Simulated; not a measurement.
# HfPbO3: the cost of one run

Code: an electronic-structure code. PAW datasets, plane waves. Spin-unpolarised throughout. Whether this structure exists isn't addressed.

## Step 1: Starting point

The unstrained cell was relaxed with r2SCAN; in each strained cell the atoms were relaxed again with r2SCAN. Names of k-points are those of the unstrained zone, where strain can split equivalent points. First state: no strain.

The symmetry is Pm-3m (No. 221, cubic); conventional cell a = 4.132 Å, 14.11 Å³ an atom. Pb has 12 O at 2.92 Å; Hf has 6 O at 2.07 Å; O has 2 Hf at 2.07 Å and 4 Pb at 2.92 Å.

Structure file:

```cif
data_structure
_symmetry_space_group_name_H-M 'Pm-3m'
_symmetry_Int_Tables_number 221
_cell_length_a 4.1320
_cell_length_b 4.1320
_cell_length_c 4.1320
_cell_angle_alpha 90.000
_cell_angle_beta 90.000
_cell_angle_gamma 90.000
_cell_volume 70.55
loop_
_atom_site_label
_atom_site_type_symbol
_atom_site_symmetry_multiplicity
_atom_site_Wyckoff_symbol
_atom_site_fract_x
_atom_site_fract_y
_atom_site_fract_z
_atom_site_occupancy
Pb1 Pb 1 a 0.00000 0.00000 0.00000 1
Hf1 Hf 1 b 0.50000 0.50000 0.50000 1
O1 O 3 c 0.50000 0.50000 0.00000 1
```

## Step 2: No strain: PBE

Contents of input.yaml:

```yaml
crystal:
  lattice:
    - [4.1319958751, 0.0, 0.0]
    - [0.0, 4.1319958751, 0.0]
    - [0.0, 0.0, 4.1319958751]
  atoms:
    - { symbol: Pb, position: [0.0, 0.0, 0.0] }
    - { symbol: Hf, position: [0.5, 0.5, 0.5] }
    - { symbol: O, position: [0.5, 0.5, 0.0] }
    - { symbol: O, position: [0.5, 0.0, 0.5] }
    - { symbol: O, position: [0.0, 0.5, 0.5] }
kpoints:
  mp_grid: { grid: [6, 6, 6] }
  band_path:
    path:
      - [0.0, 0.0, 0.0]
      - [0.0, 0.5, 0.0]
      - [0.5, 0.5, 0.0]
      - [0.5, 0.5, 0.5]
      - [0.0, 0.0, 0.5]
    npoints: 1
hamiltonian:
  xc: pbe
scf:
  occupations: { method: fermi_dirac, width: 0.02 }
  n_extra_bands: 5
output:
  forces: true
  stress: true
  eigenvalues: true
```

Started as:

```bash
$ dft run input.yaml --threads 4 --pin off --max-ram 4608MiB --backend cpu --events-out ev --progress --plain --runs-dir out
```

Q: Estimate wall time and peak memory on 4 threads of Intel Xeon at 2.50GHz (Skylake/Cascade Lake), shared host.

About 7.7 s, with a peak of 0.43 GiB.
